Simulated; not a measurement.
A first try at vertical energies of changing the electron count of CH7BOSSi, SMILES CSBO[SiH3], using the program, Python API.

Input file `ch7bossi.xyz`:
```text
12

C    -2.01580    0.26180    1.39310
S    -0.32660   -0.16630    1.62000
B    -0.10820   -0.68520   -0.19090
O     0.39730    0.30900   -1.18580
Si    2.04040    0.19340   -1.29250
H    -2.65790   -0.55530    1.04810
H    -2.44820    0.67240    2.34940
H    -2.10430    1.13840    0.62410
H    -0.32040   -1.77850   -0.46050
H     2.64010    0.53930    0.05020
H     2.43990   -1.15280   -1.66010
H     2.54070    1.16860   -2.26120
```

`ip_ch7bossi.py`:
```python
# -*- coding: utf-8 -*-
'''Vertical ionisation energy and electron affinity of CH7BOSSi.'''

import dft as az

config = {
    'cutoff': 'def2-SVPD',
    'functional': 'PBE0',
    'vdw': 'd3bj',
}


def energy(molecule, charge=0, unpaired=0):
    calc = (
        molecule.calculation()
        .basis(config['cutoff'])
        .functional(config['functional'], dispersion=config['vdw'])
    )
    if charge:
        calc = calc.charge(charge)
    if unpaired:
        calc = calc.spin('collinear', total=unpaired)
    return calc.run(threads=1).report['free_energy_ev']

geometry = az.Crystal.molecule_from_extxyz('ch7bossi.xyz')

# delta-SCF style differences, no relaxation
parent = energy(geometry, 0, 0)
cation = energy(geometry, 1, 1)
print(f'E(N)   = {parent:.5f} eV')
print(f'E(N-1) = {cation:.5f} eV  (1 unpaired)')
print(f'vertical ionisation energy {cation - parent:.3f} eV')
anion = energy(geometry, -1, 1)
print(f'E(N+1) = {anion:.5f} eV  (1 unpaired)')
print(f'vertical electron affinity {parent - anion:.3f} eV' + ('' if anion < parent else ' (unbound in this basis)'))
print(f'fundamental gap IP - EA = {cation + anion - 2 * parent:.3f} eV')
```

Output of `python ip_ch7bossi.py`:
```text
Traceback (most recent call last):
  File "ip_ch7bossi.py", line 28, in <module>
    parent = energy(geometry, 0, 0)
  File "ip_ch7bossi.py", line 16, in energy
    .basis(config['cutoff'])
     ~~~~~^^^^^^^^^^^^^^^^^^
  ...
dft.errors.InputError: .basis: cutoff (an energy: a number in eV, or e.g. 30 * az.Ry) is a number, got 'def2-SVPD'
```
(Library frames cut from the traceback.)

What is wrong, and how is it mended?

The fault: the basis name must go under gaussian=. Mended:

```diff
--- before
+++ after
@@ -6,3 +6,3 @@
 config = {
-    'cutoff': 'def2-SVPD',
+    'basis': 'def2-SVPD',
     'functional': 'PBE0',
@@ -15,3 +15,3 @@
         molecule.calculation()
-        .basis(config['cutoff'])
+        .basis(gaussian=config['basis'])
         .functional(config['functional'], dispersion=config['vdw'])
```

After the fix:

```console
$ python ip_ch7bossi.py
E(N)   = -22568.72289 eV
E(N-1) = -22559.85232 eV  (1 unpaired)
vertical ionisation energy 8.871 eV
E(N+1) = -22569.15583 eV  (1 unpaired)
vertical electron affinity 0.433 eV
fundamental gap IP - EA = 8.438 eV
```

Notes:
- Total energies depend on the basis set; only differences at equal settings carry meaning.
- The geometry is a force-field or estimated start, not a minimum of this method, and the basis set is short of its limit. All parts are taken at fixed geometry, without zero-point energy. At an unrelaxed start these energies can be a whole eV from those at the minimum, and a small affinity can change sign.
- The whole script took 40 s on 1 thread of Arm Neoverse V2 (shared host), peak memory 0.62 GiB.
